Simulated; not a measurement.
# GaB5: one candidate of a structure search

Where does this trial cell of GaB5 go when cell and atoms are let free?

Computed with an electronic-structure code (DFT PBE, scalar-relativistic, plane waves, PAW, unless a step's input says otherwise).

**1. The structure to begin with**

It takes space group F-43m (No. 216, cubic). The conventional cell has a = 6.065 Å, b = 6.065 Å, c = 6.065 Å, α = 90.00°, β = 90.00°, γ = 90.00°. Ga (site symmetry -43m) has 4 B at 1.55 Å as nearest neighbours. B (site symmetry 3m) has 1 Ga at 1.55 Å and 3 B at 1.76 Å as nearest neighbours. B (site symmetry -43m) is surrounded by 12 B at 2.48 Å.

Structure file:

```
Ga B
1.0
     0.00000    3.03242    3.03242
     3.03242    0.00000    3.03242
     3.03242    3.03242    0.00000
Ga B
1 5
Direct
  0.25000 0.25000 0.25000
  0.39714 0.39714 0.39714
  0.39714 0.39714 0.80858
  0.39714 0.80858 0.39714
  0.80858 0.39714 0.39714
  0.75000 0.75000 0.75000
```

A structure generator made this guess: random cell by space group and Wyckoff sites (F-43m, No. 216). Its size is a rough estimate.

**2. A first look at the guess**

File input.yaml:

```yaml
crystal:
  lattice:
    - [0.0, 3.03241791, 3.03241791]
    - [3.03241791, 0.0, 3.03241791]
    - [3.03241791, 3.03241791, 0.0]
  atoms:
    - { symbol: Ga, position: [0.25, 0.25, 0.25] }
    - { symbol: B, position: [0.39714023, 0.39714023, 0.39714023] }
    - { symbol: B, position: [0.39714023, 0.39714023, 0.80857931] }
    - { symbol: B, position: [0.39714023, 0.80857931, 0.39714023] }
    - { symbol: B, position: [0.80857931, 0.39714023, 0.39714023] }
    - { symbol: B, position: [0.75, 0.75, 0.75] }
basis:
  ecutwfc: 420
kpoints:
  mp_grid: { grid: [6, 6, 6] }
hamiltonian:
  xc: pbe
scf:
  occupations: { method: gaussian, width: 0.1 }
  lower_state_search: "off"
output:
  forces: true
  stress: true
  eigenvalues: true
```

On the command line:

```console
dft run input.yaml --threads 1 --pin off --max-ram 2048MiB --backend cpu --events-out ev --progress --plain --runs-dir out
```

What it wrote:

```text
[... 32 lines left out ...]
SCF 1 converged in 7 iterations: F = -4540.649356 eV  dr2 = 1.38e-8
SCF converged after 7 iterations
Free energy (F): -4540.649356 eV
Harris-Foulkes:  -4540.649356 eV  (|F-HF|=2.54e-8)
Internal energy: -4540.628630 eV  (E = F + TS)
E sigma→0 (E₀):  -4540.638993 eV
Entropy (-TS):   -0.020726 eV (-3.454 meV/atom)
Fermi energy:    9.215598 eV
--- Per-component energies (eV) ---
  E_band       = -24.381533
  E_kinetic    = 368.048870
  E_local      = -2508.314278  (includes V_loc(G=0)·N_el)
  E_nonlocal   = 485.321438
  E_hartree    = 1138.989973
  E_xc         = -239.227074
  E_vxc        = -260.066361  (∫ρ·V_xc dr)
  E_paw        = -2361.073519  (= ΣΔE_a)
  E_vpaw       = -387.348871  (= ΣTr[D̂ρ^β])
  E_aug_tail   = -0.000115  (compensation charges beyond the density's cutoff)
  E_ewald      = -1424.373925
  E_smearing   = -0.020726  (= −TS)
  E_closure    = 0.000000  (closes the sum)
  Σ components = -4540.649356   (vs F -4540.649356, Δ=0.00e0)
--- Forces (eV/Å), atoms counted from 1 ---
  atom   1  Ga     0.00000000     0.00000000    -0.00000000
  atom   2  B      9.34534639     9.34534639     9.34534639
  atom   3  B     -9.34534639    -9.34534639     9.34534639
  atom   4  B     -9.34534639     9.34534639    -9.34534639
  atom   5  B      9.34534639    -9.34534639    -9.34534639
  atom   6  B      0.00000000    -0.00000000     0.00000000
  max |Σ_I F_I| component: 5.27e-15 eV/Å
--- Stress (GPa, compression-positive) ---
       95.187415      -0.000000      -0.000000
        0.000000      95.187415       0.000000
       -0.000000       0.000000      95.187415
  P = ⅓ Tr σ = 95.1874 GPa (951.874 kbar)
--- Band table (eV; the first three rows and the last of 16) ---
  k-point 0: bands = ["-8.2251", "-8.2251", "-8.2251", "-7.7404", "-7.7404", "-5.8221", "-0.4507", "3.9476", "3.9476", "3.9476", "5.6283", "5.6283", "5.6283", "5.8673", "8.8378", "8.8378", "11.1365", "11.1365", "11.1365", "17.7426"]
  k-point 1: bands = ["-8.2237", "-8.2206", "-8.2206", "-7.7408", "-7.7408", "-5.5924", "-0.7623", "2.4270", "3.7865", "3.7865", "5.7019", "5.7019", "6.1149", "7.5409", "8.5914", "8.5914", "11.0564", "12.0636", "12.0636", "17.6197"]
  k-point 2: bands = ["-8.2214", "-8.2118", "-8.2118", "-7.7413", "-7.7413", "-4.9659", "-1.6927", "1.1934", "3.6238", "3.6238", "5.3625", "5.3625", "6.9605", "8.7586", "9.2554", "9.2554", "11.9603", "12.8230", "12.8230", "16.5226"]
  k-point 15: bands = ["-8.2249", "-8.1994", "-8.1915", "-7.7688", "-7.7247", "-3.7219", "-2.6420", "0.2938", "1.2413", "4.0119", "4.0967", "7.0241", "8.0259", "10.3156", "10.5499", "10.6276", "12.3806", "12.5606", "14.1526", "15.2627"]
```

It took 1.8 s on 1 thread of Arm Neoverse V2, shared host; peak memory 0.3 GiB.

Read-out: pressure 95.2 GPa, largest force 16.19 eV/Å, gap on this mesh none (metal). A guess like this is first relaxed loosely on the coarse mesh.

**3. Rough relaxation on the coarse mesh**

input.yaml: that of step 2 with these lines changed.

```diff
@@ -25 +25,6 @@
   eigenvalues: true
+relax:
+  adjacent_minimum: "off"
+  f_tol: 0.04
+  max_steps: 70
+  cell: { stress_tol: 0.4 }
```

On the command line:

```console
dft run input.yaml --threads 1 --pin off --max-ram 2048MiB --backend cpu --events-out ev --progress --plain --runs-dir out
```

What it wrote:

```text
Warning: RAYON_NUM_THREADS=1 ignored (pool sized by the plan → 1); use --threads N
Engine: dft, aarch64-unknown-linux-gnu
Pseudopotentials: kind: paw
Pseudopotential: Ga, paw, valence charge 13, recommended cutoff 420 eV (normal), Ga.paw
Pseudopotential: B, paw, valence charge 3, recommended cutoff 420 eV (normal), B.paw
Functional definition: PBE
  parameter kappa = 0.804
  parameter beta = 0.06672455060314922
  exchange = pbe_x(kappa = kappa, mu = beta*pi^2/3)
  correlation = pbe_c(beta = beta)
Crystal: 6 atoms, lattice volume = 55.770 Å³
Basis set: ecut = 420 eV, 1067 PW (Γ), exchange–correlation on 60×60×60 points (8 copies of the dense FFT grid, shifted against one another)
Bands: 20, of which v1, the nominal top of the filled ones, is band 14 counted from 1 (13 counted from 0)
Symmetry: 24 space group operations
Space group: F-43m (ITA 216), of the structure as read, at distance tolerance 3.8e-5 Å
k-points: 16 of 216 (time reversal used)
Non-local potential: Ga, projectors of the file, l = 0: 2, l = 1: 2, l = 2: 3, l = 3: 1
Non-local potential: B, projectors of the file, l = 0: 2, l = 1: 2, l = 2: 1
PAW form: soft (Blöchl's): semilocal exchange-correlation on the pseudo side does not see the compensation charge
PAW one-centre angular grid: Ga, 590 points (default); XC on 64 Gauss nodes
PAW one-centre angular grid: B, 110 points (default); XC on 64 Gauss nodes
Initial density: superposition of atomic densities (neutral atoms: chi_scale 0, normalization atom), corrected by the library's trained network
Initial wavefunctions: pseudopotential atomic-orbital guess
Functional: x = pbe(κ = 0.804, μ = 0.2195149727645171), c = pbe(β = 0.06672455060314922)
SCF iter   1: F=—  HF=-4540.689146 eV  |F-HF|=—  |Δ(HF+E_count)|=         —  Δρ=1.40e-2  dr2=1.91e-1  ethr=1.77e-3  ⟨swp⟩=5.4  Hψ=1627  notcnv=0
preconditioner: auto → LDOS  [metal: Δε(μ)=0.049 eV  Ē_g=13.216 eV  σ=0.100 eV  W_gap=0.27  n_scr=14 (ndim 8)  ℏωp=26.3 eV  f_vac=0.033  D(μ)=4.00/eV (n_scr^D=58)  β→1.0]
SCF iter   2: F=—  HF=-4540.661713 eV  |F-HF|=—  |Δ(HF+E_count)|=   2.74e-2  Δρ=7.60e-3  dr2=3.84e-2  ethr=6.81e-4  ⟨swp⟩=2.9  Hψ=736  notcnv=0  defer=12
SCF iter   3: F=—  HF=-4540.668072 eV  |F-HF|=—  |Δ(HF+E_count)|=   6.36e-3  Δρ=8.73e-3  dr2=2.55e-2  ethr=1.37e-4  ⟨swp⟩=2.0  Hψ=614  notcnv=0  defer=12
SCF iter   4: F=—  HF=-4540.649091 eV  |F-HF|=—  |Δ(HF+E_count)|=   1.90e-2  Δρ=1.03e-3  dr2=5.11e-4  ethr=9.10e-5  ⟨swp⟩=2.0  Hψ=609  notcnv=0  defer=12
SCF iter   5: F=—  HF=-4540.649337 eV  |F-HF|=—  |Δ(HF+E_count)|=   2.46e-4  Δρ=1.01e-4  dr2=3.08e-6  ethr=1.82e-6  ⟨swp⟩=2.9  Hψ=547  notcnv=0  defer=12
SCF iter   6: F=—  HF=-4540.649355 eV  |F-HF|=—  |Δ(HF+E_count)|=   1.81e-5  Δρ=2.64e-5  dr2=2.66e-7  ethr=1.10e-8  ⟨swp⟩=2.0  Hψ=541  notcnv=0  defer=12
SCF iter   7: F=-4540.649356 eV  HF=-4540.649356 eV  |F-HF|=2.53e-8  |Δ(HF+E_count)|=   6.36e-7  Δρ=4.85e-6  dr2=1.38e-8  ethr=3.57e-10  ⟨swp⟩=8.9  Hψ=1632  notcnv=0
SCF 1 converged in 7 iterations: F = -4540.649356 eV  dr2 = 1.38e-8
relax step   1: F+E_penalty+E_count = -4540.64935562 eV  Δ(F+E_penalty+E_count) = +0.000e0 eV  max|allowed force component| = 9.345e0 eV/Å  Δτ_max = 0.0000 Å  P = +95.187 GPa  Ω = 55.770 Å³  (7 SCF iters, dr2 threshold 1.00e-7 eV, accepted)
Crystal: 6 atoms, lattice volume = 64.333 Å³
Basis set: ecut = 420 eV, 1243 PW (Γ), exchange–correlation on 60×60×60 points (8 copies of the dense FFT grid, shifted against one another)
Initial density: handed on by an earlier stage of this run
Initial wavefunctions: those handed on with the density
iter 1 solved again at ethr=1.73e-3 eV; its pass at ethr=3.10e-3 eV (dr2=4.85e-1 eV) is discarded
SCF iter   1: F=—  HF=-4547.650091 eV  |F-HF|=—  |Δ(HF+E_count)|=         —  Δρ=3.23e-2  dr2=4.83e-1  ethr=1.73e-3  ⟨swp⟩=1.0  Hψ=2358  notcnv=0
preconditioner: auto → LDOS  [metal: Δε(μ)=0.054 eV  Ē_g=12.180 eV  σ=0.100 eV  W_gap=0.29  n_scr=14 (ndim 8)  ℏωp=24.5 eV  f_vac=0.056  D(μ)=4.29/eV (n_scr^D=58)  β→1.0]
SCF iter   2: F=—  HF=-4547.551979 eV  |F-HF|=—  |Δ(HF+E_count)|=   9.81e-2  Δρ=2.07e-2  dr2=1.72e-1  ethr=1.73e-3  ⟨swp⟩=2.9  Hψ=716  notcnv=0
SCF iter   3: F=—  HF=-4547.505268 eV  |F-HF|=—  |Δ(HF+E_count)|=   4.67e-2  Δρ=7.41e-3  dr2=3.48e-2  ethr=6.15e-4  ⟨swp⟩=2.2  Hψ=649  notcnv=0  defer=1
SCF iter   4: F=—  HF=-4547.490921 eV  |F-HF|=—  |Δ(HF+E_count)|=   1.43e-2  Δρ=2.82e-3  dr2=1.24e-2  ethr=1.24e-4  ⟨swp⟩=2.1  Hψ=627  notcnv=0  defer=1
SCF iter   5: F=—  HF=-4547.489041 eV  |F-HF|=—  |Δ(HF+E_count)|=   1.88e-3  Δρ=1.18e-3  dr2=2.15e-3  ethr=4.44e-5  ⟨swp⟩=1.0  Hψ=327  notcnv=0  defer=1
SCF iter   6: F=—  HF=-4547.488613 eV  |F-HF|=—  |Δ(HF+E_count)|=   4.28e-4  Δρ=2.46e-4  dr2=7.16e-5  ethr=7.69e-6  ⟨swp⟩=2.9  Hψ=558  notcnv=0  defer=1
SCF iter   7: F=—  HF=-4547.488605 eV  |F-HF|=—  |Δ(HF+E_count)|=   7.78e-6  Δρ=6.70e-5  dr2=4.96e-6  ethr=2.56e-7  ⟨swp⟩=1.5  Hψ=367  notcnv=0  defer=1
SCF iter   8: F=-4547.488605 eV  HF=-4547.488605 eV  |F-HF|=3.12e-8  |Δ(HF+E_count)|=   8.09e-7  Δρ=8.71e-6  dr2=6.02e-8  ethr=2.14e-9  ⟨swp⟩=4.6  Hψ=1780  notcnv=0
SCF 2 converged in 8 iterations: F = -4547.488605 eV  dr2 = 6.02e-8
relax step   2: F+E_penalty+E_count = -4547.48860463 eV  Δ(F+E_penalty+E_count) = -6.839e0 eV  max|allowed force component| = 4.661e0 eV/Å  Δτ_max = 0.0666 Å  P = +46.326 GPa  Ω = 64.333 Å³  energy of the carried Pulay correction = -1.124e-2 eV  (8 SCF iters, dr2 threshold 6.00e-7 eV, accepted)
Crystal: 6 atoms, lattice volume = 73.734 Å³
Basis set: ecut = 420 eV, 1459 PW (Γ), exchange–correlation on 60×60×60 points (8 copies of the dense FFT grid, shifted against one another)
iter 1 solved again at ethr=1.40e-3 eV; its pass at ethr=3.10e-3 eV (dr2=3.93e-1 eV) is discarded
SCF iter   1: F=—  HF=-4551.047211 eV  |F-HF|=—  |Δ(HF+E_count)|=         —  Δρ=2.62e-2  dr2=3.90e-1  ethr=1.40e-3  ⟨swp⟩=1.0  Hψ=2353  notcnv=0
preconditioner: auto → LDOS  [insulator: Δε(μ)=0.160 eV  Ē_g=11.323 eV  σ=0.100 eV  W_gap=0.74  n_scr=14 (ndim 8)  ℏωp=22.9 eV  f_vac=0.069  D(μ)=1.47/eV (n_scr^D=14)  ε∞_Penn≈5.1  β→1.0]
SCF iter   2: F=—  HF=-4550.958077 eV  |F-HF|=—  |Δ(HF+E_count)|=   8.91e-2  Δρ=1.44e-2  dr2=9.05e-2  ethr=1.39e-3  ⟨swp⟩=3.0  Hψ=722  notcnv=0
SCF iter   3: F=—  HF=-4550.927316 eV  |F-HF|=—  |Δ(HF+E_count)|=   3.08e-2  Δρ=5.44e-3  dr2=1.22e-2  ethr=3.23e-4  ⟨swp⟩=2.4  Hψ=727  notcnv=0  defer=7
SCF iter   4: F=—  HF=-4550.917487 eV  |F-HF|=—  |Δ(HF+E_count)|=   9.83e-3  Δρ=7.80e-4  dr2=4.97e-4  ethr=4.37e-5  ⟨swp⟩=2.5  Hψ=627  notcnv=0  defer=7
SCF iter   5: F=—  HF=-4550.917563 eV  |F-HF|=—  |Δ(HF+E_count)|=   7.58e-5  Δρ=1.52e-4  dr2=3.01e-5  ethr=1.78e-6  ⟨swp⟩=2.3  Hψ=528  notcnv=0  defer=7
SCF iter   6: F=-4550.917575 eV  HF=-4550.917575 eV  |F-HF|=3.03e-8  |Δ(HF+E_count)|=   1.15e-5  Δρ=1.69e-5  dr2=2.05e-7  ethr=2.14e-9  ⟨swp⟩=7.3  Hψ=2012  notcnv=0
SCF 3 converged in 6 iterations: F = -4550.917575 eV  dr2 = 2.05e-7
relax step   3: F+E_penalty+E_count = -4550.91757464 eV  Δ(F+E_penalty+E_count) = -3.429e0 eV  max|allowed force component| = 1.480e0 eV/Å  Δτ_max = 0.0712 Å  P = +20.489 GPa  Ω = 73.734 Å³  energy of the carried Pulay correction = -2.188e-2 eV  (6 SCF iters, dr2 threshold 6.00e-7 eV, accepted)
[... from here on, the SCF cycles and remarks between the steps are left out ...]
relax step   4: F+E_penalty+E_count = -4551.90366358 eV  Δ(F+E_penalty+E_count) = -9.861e-1 eV  max|allowed force component| = 5.157e-1 eV/Å  Δτ_max = 0.0330 Å  P = +4.731 GPa  Ω = 83.797 Å³  energy of the carried Pulay correction = -3.172e-2 eV  (7 SCF iters, dr2 threshold 6.00e-7 eV, accepted)
relax step   5: F+E_penalty+E_count = -4552.00345038 eV  Δ(F+E_penalty+E_count) = -9.979e-2 eV  max|allowed force component| = 1.597e-4 eV/Å  Δτ_max = 0.0186 Å  P = +1.211 GPa  Ω = 87.394 Å³  energy of the carried Pulay correction = -3.491e-2 eV  (6 SCF iters, dr2 threshold 6.00e-7 eV, accepted)
relax step   6: F+E_penalty+E_count = -4552.00600697 eV  Δ(F+E_penalty+E_count) = -2.557e-3 eV  max|allowed force component| = 5.790e-2 eV/Å  Δτ_max = 0.0002 Å  P = -0.291 GPa  Ω = 88.660 Å³  energy of the carried Pulay correction = -3.599e-2 eV  (6 SCF iters, dr2 threshold 6.00e-7 eV, accepted)
relax step   7: F+E_penalty+E_count = -4552.00662379 eV  Δ(F+E_penalty+E_count) = -6.168e-4 eV  max|allowed force component| = 1.344e-5 eV/Å  Δτ_max = 0.0014 Å  P = -0.002 GPa  Ω = 88.492 Å³  energy of the carried Pulay correction = -3.585e-2 eV  (5 SCF iters, dr2 threshold 2.10e-7 eV, accepted)
relax step   8: F+E_penalty+E_count = -4552.24489057 eV  Δ(F+E_penalty+E_count) = -2.383e-1 eV  max|allowed force component| = 2.727e-2 eV/Å  Δτ_max = 0.0000 Å  P = +2.911 GPa  Ω = 88.492 Å³  stress off target by 2.91e0 GPa  SCF on the basis re-selected at this cell (its energy is not comparable with the rows above)  (6 SCF iters)
relax step   9: F+E_penalty+E_count = -4552.27143712 eV  Δ(F+E_penalty+E_count) = -2.655e-2 eV  max|allowed force component| = 3.721e-3 eV/Å  Δτ_max = 0.0033 Å  P = +0.601 GPa  Ω = 91.246 Å³  energy of the carried Pulay correction = -2.719e-3 eV  (6 SCF iters, dr2 threshold 6.00e-7 eV, accepted)
relax step  10: F+E_penalty+E_count = -4552.27194044 eV  Δ(F+E_penalty+E_count) = -5.033e-4 eV  max|allowed force component| = 5.355e-4 eV/Å  Δτ_max = 0.0011 Å  P = -0.047 GPa  Ω = 92.106 Å³  energy of the carried Pulay correction = -3.674e-3 eV  (5 SCF iters, dr2 threshold 6.00e-7 eV, accepted)
iter 1 solved again at ethr=2.73e-7 eV; its pass at ethr=3.10e-3 eV (dr2=7.63e-5 eV) is discarded
SCF iter   1: F=—  HF=-4552.271952 eV  |F-HF|=—  |Δ(HF+E_count)|=         —  Δρ=3.35e-4  dr2=2.77e-6  ethr=2.73e-7  ⟨swp⟩=2.9  Hψ=2318  notcnv=0
preconditioner: auto → LDOS  [metal: Δε(μ)=0.047 eV  Ē_g=10.329 eV  σ=0.100 eV  W_gap=0.26  n_scr=14 (ndim 8)  ℏωp=20.5 eV  f_vac=0.070  D(μ)=2.27/eV (n_scr^D=14)  β→1.0]
SCF iter   2: F=—  HF=-4552.275580 eV  |F-HF|=—  |Δ(HF+E_count)|=   3.63e-3  Δρ=3.38e-5  dr2=8.25e-7  ethr=9.91e-9  ⟨swp⟩=2.4  Hψ=560  notcnv=0
SCF iter   3: F=—  HF=-4552.275577 eV  |F-HF|=—  |Δ(HF+E_count)|=   2.37e-6  Δρ=2.50e-5  dr2=3.70e-7  ethr=2.95e-9  ⟨swp⟩=2.0  Hψ=545  notcnv=0
SCF iter   4: F=—  HF=-4552.275579 eV  |F-HF|=—  |Δ(HF+E_count)|=   1.86e-6  Δρ=7.79e-6  dr2=3.35e-8  ethr=1.32e-9  ⟨swp⟩=2.2  Hψ=483  notcnv=0
SCF iter   5: F=-4552.275580 eV  HF=-4552.275580 eV  |F-HF|=2.77e-8  |Δ(HF+E_count)|=   2.70e-7  Δρ=1.94e-6  dr2=3.36e-9  ethr=1.37e-11  ⟨swp⟩=4.2  Hψ=1540  notcnv=0
SCF 11 converged in 5 iterations: F = -4552.275580 eV  dr2 = 3.36e-9
relax step  11: F+E_penalty+E_count = -4552.27557958 eV  Δ(F+E_penalty+E_count) = -3.639e-3 eV  max|allowed force component| = 1.238e-3 eV/Å  Δτ_max = 0.0000 Å  P = -0.051 GPa  Ω = 92.106 Å³  stress off target by 5.10e-2 GPa  SCF on the basis re-selected at this cell (its energy is not comparable with the rows above)  (5 SCF iters)
basis re-selected at this cell: Δ(F+E_penalty+E_count) = -3.639e-3 eV, ΔP = -0.004 GPa vs the last step (what re-selecting the basis moved, of the pressure what is left beyond the Pulay correction that the steps carried, after the strain that the cell walked since its last selection, with what the two solves' SCF thresholds leave and, on support functions, any second-order correction that the steps lacked; it is no measure of the basis error at this ecutwfc). This SCF's stress stands 5.10e-2 GPa from its target on what of the cell is left free (relax.cell.stress_tol is 4.00e-1 GPa) and its largest allowed force component is 1.24e-3 eV/Å (relax.f_tol is 4.00e-2 eV/Å): within both
SCF converged after 5 iterations
Free energy (F): -4552.275580 eV
Harris-Foulkes:  -4552.275580 eV  (|F-HF|=2.77e-8)
Internal energy: -4552.264209 eV  (E = F + TS)
E sigma→0 (E₀):  -4552.269894 eV
Entropy (-TS):   -0.011370 eV (-1.895 meV/atom)
Fermi energy:    3.655618 eV
--- Per-component energies (eV) ---
  E_band       = -120.392637
  E_kinetic    = 326.885262
  E_local      = -2776.439034  (includes V_loc(G=0)·N_el)
  E_nonlocal   = 490.326010
  E_hartree    = 1245.383600
  E_xc         = -219.251828
  E_vxc        = -234.557358  (∫ρ·V_xc dr)
  E_paw        = -2377.425398  (= ΣΔE_a)
  E_vpaw       = -417.377880  (= ΣTr[D̂ρ^β])
  E_aug_tail   = -0.000146  (compensation charges beyond the density's cutoff)
  E_ewald      = -1241.742675
  E_smearing   = -0.011370  (= −TS)
  E_closure    = 0.000000  (closes the sum)
  Σ components = -4552.275580   (vs F -4552.275580, Δ=0.00e0)
--- Forces (eV/Å), atoms counted from 1 ---
  atom   1  Ga    -0.00000000    -0.00000000    -0.00000000
  atom   2  B      0.00123846     0.00123846     0.00123846
  atom   3  B     -0.00123846    -0.00123846     0.00123846
  atom   4  B     -0.00123846     0.00123846    -0.00123846
  atom   5  B      0.00123846    -0.00123846    -0.00123846
  atom   6  B     -0.00000000    -0.00000000    -0.00000000
  max |Σ_I F_I| component: 2.50e-16 eV/Å
--- Stress (GPa, compression-positive) ---
       -0.051004      -0.000000      -0.000000
       -0.000000      -0.051004       0.000000
       -0.000000       0.000000      -0.051004
  P = ⅓ Tr σ = -0.0510 GPa (-0.510 kbar)
--- Band table (eV; the first three rows and the last of 16) ---
  k-point 0: bands = ["-10.0061", "-10.0061", "-10.0061", "-9.8886", "-9.8886", "-9.3260", "-3.8153", "-0.7555", "-0.7555", "-0.7555", "-0.3861", "1.3807", "1.3807", "1.3807", "4.2288", "4.2288", "5.6158", "5.6158", "5.6158", "10.6080"]
  k-point 1: bands = ["-10.0128", "-10.0048", "-10.0048", "-9.8886", "-9.8886", "-9.2626", "-3.9311", "-1.3730", "-0.8924", "-0.8924", "-0.1877", "1.6047", "1.6047", "2.2072", "4.0322", "4.0322", "5.3611", "5.9440", "5.9440", "10.6649"]
  k-point 2: bands = ["-10.0241", "-10.0023", "-10.0023", "-9.8886", "-9.8886", "-9.1301", "-4.1384", "-2.2527", "-1.1045", "-1.1045", "0.6147", "1.8685", "1.8685", "2.7797", "4.1719", "4.1719", "5.2973", "6.0815", "6.0815", "9.7039"]
  k-point 15: bands = ["-10.0364", "-9.9979", "-9.9963", "-9.8925", "-9.8861", "-8.9766", "-4.1872", "-2.9770", "-1.9134", "-0.3397", "0.3913", "1.2730", "3.0451", "3.7339", "4.1208", "4.6755", "5.5883", "5.9466", "6.5754", "9.5192"]
--- Relaxed structure (9 steps of the walk, 9 accepted, 2 SCFs on fresh bases) ---
  F+E_penalty+E_count = -4552.27557958 eV   max|allowed force component| = 1.238e-3 eV/Å   (the final SCF, on the basis selected at the relaxed cell)
  cell:  # Å, volume = 92.1064 Å³
    - [-4.348349417767286e-33, 3.5844284619202074, 3.5844284619202074]
    - [3.5844284619202074, 8.347774254072155e-33, 3.5844284619202074]
    - [3.5844284619202074, 3.5844284619202074, 1.6423937445359267e-32]
  atoms:
    - { symbol: Ga, position: [0.24999999999999997, 0.24999999999999997, 0.24999999999999997] }
    - { symbol: B, position: [0.4157468141814078, 0.4157468141814078, 0.4157468141814078] }
    - { symbol: B, position: [0.4157468141814078, 0.4157468141814078, 0.7527595574557764] }
    - { symbol: B, position: [0.4157468141814078, 0.7527595574557764, 0.4157468141814078] }
    - { symbol: B, position: [0.7527595574557764, 0.4157468141814078, 0.4157468141814078] }
    - { symbol: B, position: [0.7499999999999999, 0.7499999999999999, 0.7499999999999999] }
```

Wall time 26 s (1 thread of Arm Neoverse V2, shared host); peak memory 0.33 GiB.

The steps of the relaxation:

| step | E - E(step 1) (eV/cell) | largest force component (eV/Å) | pressure (GPa) | volume (Å³) |
| --- | --- | --- | --- | --- |
| 1 | 0.0000 | 9.3453 | 95.19 | 55.77 |
| 2 | -6.8392 | 4.6613 | 46.33 | 64.33 |
| 3 | -10.2682 | 1.4802 | 20.49 | 73.73 |
| 4 | -11.2543 | 0.5157 | 4.73 | 83.80 |
| 5 | -11.3541 | 0.0002 | 1.21 | 87.39 |
| 6 | -11.3567 | 0.0579 | -0.29 | 88.66 |
| 7 | -11.3573 | 0.0000 | 0.00 | 88.49 |
| 8 | -11.5955 | 0.0273 | 2.91 | 88.49 |
| 9 | -11.6221 | 0.0037 | 0.60 | 91.25 |
| 10 | -11.6226 | 0.0005 | -0.05 | 92.11 |
| 11 | -11.6262 | 0.0012 | -0.05 | 92.11 |

Step 1 is the start. Steps 8, 11 each repeat the geometry before them on a plane-wave basis chosen anew, so the energy can jump there without any move.

Lengths and angles in the start's conventional setting:

|  | before | after | change |
| --- | --- | --- | --- |
| a (Å) | 6.065 | 7.169 | +18.2 % |
| b (Å) | 6.065 | 7.169 | +18.2 % |
| c (Å) | 6.065 | 7.169 | +18.2 % |
| volume (Å³/atom) | 9.29 | 15.35 | +65.2 % |
| shortest distance (Å) | 1.546 | 1.708 | +10.5 % |
| space group (0.01 Å) | F-43m | F-43m | same |

The run keeps the 24 symmetry operations of the start, so it could not have lowered the symmetry.

(Part 1 of 2 ends here.)
